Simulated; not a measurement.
# Ti2Se: a trial structure relaxed

Aim: relax Ti2Se from this start, marcasite type (Pnnm, No. 58), and see where it ends.

Program: an electronic-structure code. Level of theory: DFT PBE, scalar-relativistic, plane waves, PAW. These are calculated values, not measurements.

**1. The structure to begin with**

The structure is orthorhombic, space group Pnnm (No. 58). Conventional cell: a = 4.767 Å, b = 5.819 Å, c = 3.632 Å, α = 90.00°, β = 90.00°, γ = 90.00°. Around Ti (site symmetry m) lie 1 Ti at 2.38 Å and 3 Se at 2.40 to 2.42 Å. Around Se (site symmetry 2/m) lie 6 Ti at 2.40 to 2.42 Å.

As a file:

```cif
data_structure
_symmetry_space_group_name_H-M 'P 1'
_symmetry_Int_Tables_number 1
_cell_length_a 4.7674
_cell_length_b 5.8186
_cell_length_c 3.6324
_cell_angle_alpha 90.000
_cell_angle_beta 90.000
_cell_angle_gamma 90.000
_cell_volume 100.76
loop_
_atom_site_label
_atom_site_type_symbol
_atom_site_fract_x
_atom_site_fract_y
_atom_site_fract_z
_atom_site_occupancy
Ti1 Ti 0.20040 0.37870 0.00000 1
Ti2 Ti 0.79960 0.62130 0.00000 1
Ti3 Ti 0.70040 0.12130 0.50000 1
Ti4 Ti 0.29960 0.87870 0.50000 1
Se1 Se 0.00000 0.00000 0.00000 1
Se2 Se 0.50000 0.50000 0.50000 1
```

**2. Probe: one point at the start**

File input.yaml:

```yaml
crystal:
  lattice:
    - [4.7674126694, 0.0, 0.0]
    - [0.0, 5.8185903718, 0.0]
    - [0.0, 0.0, 3.6323552769]
  atoms:
    - { symbol: Ti, position: [0.2004, 0.3787, 0.0], spin: 1.0 }
    - { symbol: Ti, position: [0.7996, 0.6213, 0.0], spin: 1.0 }
    - { symbol: Ti, position: [0.7004, 0.1213, 0.5], spin: 1.0 }
    - { symbol: Ti, position: [0.2996, 0.8787, 0.5], spin: 1.0 }
    - { symbol: Se, position: [0.0, 0.0, 0.0] }
    - { symbol: Se, position: [0.5, 0.5, 0.5] }
basis:
  ecutwfc: 420
kpoints:
  mp_grid: { grid: [4, 4, 6] }
hamiltonian:
  xc: pbe
scf:
  occupations: { method: gaussian, width: 0.1 }
  lower_state_search: "off"
output:
  forces: true
  stress: true
  eigenvalues: true
  populations: true
magnetization:
  spin_polarized: true
```

The run is started by

```sh
$ dft run input.yaml --threads 1 --pin off --max-ram 2560MiB --backend cpu --events-out ev --progress --plain --runs-dir out
```

The program printed, shortened:

```text
Warning: RAYON_NUM_THREADS=1 ignored (pool sized by the plan → 1); use --threads N
[...]
Pseudopotentials: kind: paw
Pseudopotential: Ti, paw, valence charge 12, recommended cutoff 420 eV (normal), Ti.paw
Pseudopotential: Se, paw, valence charge 16, recommended cutoff 420 eV (normal), Se.paw
Functional definition: PBE
[...]
Crystal: 6 atoms, lattice volume = 100.760 Å³
Basis set: ecut = 420 eV, 1953 PW (Γ), exchange–correlation on 64×80×50 points (8 copies of the dense FFT grid, shifted against one another)
Bands: 51, of which v1, the nominal top of the filled ones, is band 40 counted from 1 (39 counted from 0)
Symmetry: 8 space group operations
Space group: Pnnm (ITA 58), of the structure as read, at distance tolerance 4.7e-5 Å
Magnetic group: BNS 58.393 (UNI 491), of the structure as read, at distance tolerance 4.7e-5 Å
k-points: 36 of 96
[...]
Starting moments: Σ|m| = 4 μB on 4 of 6 sites
[...]
SCF iter   1: F=—  HF=-20940.373036 eV  |F-HF|=—  |Δ(HF+E_count)|=         —  Δρ=6.65e-2 (↑3.26e-2 ↓6.65e-2)  dr2=1.09e1  dr2_m=9.25e-1  M=2.060 μB ∫|m|=2.158 μB  β_m=0.30  ethr=3.10e-3  ⟨swp⟩=5.4  Hψ=12840  notcnv=0
[...]
spin=Collinear: Kerker preconditioning applied to the charge; magnetization (m = ρ↑ − ρ↓) channel mixes plain (no charge-response kernel on spin).
[...]
spin-set hold released at iteration 8 (site moments contracting): the magnetisation degrees of freedom join the quasi-Newton model from the next iteration; the mixer history was flushed
[...]
WARN: the starting moments were not kept: the SCF closed with an absolute magnetisation of 2.4e-5 μB, where they sum to 4 μB in size (4 sites). That is at most 0.1 of that sum. Measured as dr2_m measures the in/out step, that magnetisation stands 6.2e-11 eV from none, at or under the [...]
SCF converged after 18 iterations
Magnetization: -0.0000 μB (40.0000 up, 40.0000 down)
Absolute magnetization: 0.0000 μB (∫|ρ↑−ρ↓|, with the PAW one-centre terms)
Spin contamination: 0.0000 ħ² per cell (⟨S²⟩ above its minimum at these occupations)
Per-site moments (μB) at R_I (Å): [(-3.292924936405076e-6, 0.9799512712861386), (-3.2929249363786916e-6, 0.9799512712861386), (-3.292924936511842e-6, 0.9799512712861388), (-3.2929249364850772e-6, 0.9799512712861388), (-3.473529393649977e-8, 0.9907029006031273), (-3.473529397874756e-8, [...]
Free energy (F): -20938.145575 eV
[...]
E sigma→0 (E₀):  -20938.133952 eV
Entropy (-TS):   -0.023246 eV (-3.874 meV/atom)
Fermi energy:    14.425415 eV
[...]
--- Forces (eV/Å), atoms counted from 1 ---
  atom   1  Ti     0.75491605    -1.19500407     0.00000000
  atom   2  Ti    -0.75491605     1.19500407     0.00000000
  atom   3  Ti     0.75491605     1.19500407     0.00000000
  atom   4  Ti    -0.75491605    -1.19500407     0.00000000
  atom   5  Se     0.00000000     0.00000000     0.00000000
  atom   6  Se     0.00000000     0.00000000     0.00000000
[...]
--- Stress (GPa, compression-positive) ---
       22.620310       0.000000       0.000000
        0.000000      16.520008       0.000000
        0.000000       0.000000       6.728570
  P = ⅓ Tr σ = 15.2896 GPa (152.896 kbar)
--- Band table (eV; the first three rows and the last of 72) ---
[...]
--- Löwdin populations: 6 sites ---
  site symbol       q [e]    m [muB]
     0     Ti     11.7803    -0.0000
     1     Ti     11.7803    -0.0000
     2     Ti     11.7803    -0.0000
     3     Ti     11.7803    -0.0000
     4     Se     16.0884    -0.0000
     5     Se     16.0884    -0.0000
  spilling = 0.008778 (of n_electrons = 80.000000)
```

Wall time 59 s (1 thread of Arm Neoverse V1, shared host); peak memory 0.54 GiB.

By site:

```
atom  Löwdin electrons
 Ti1             11.78
 Ti2             11.78
 Ti3             11.78
 Ti4             11.78
 Se5             16.09
 Se6             16.09
```

The Löwdin counts miss 0.70 of the 80 electrons, which the atomic orbitals do not span, so they are no charges.

Read-out: pressure 15.3 GPa, largest force 1.41 eV/Å, gap on this mesh none (metal). With stress or forces this large, a rough relaxation on a coarse mesh goes ahead of the careful one.

(Continued in part 2 of 2.)
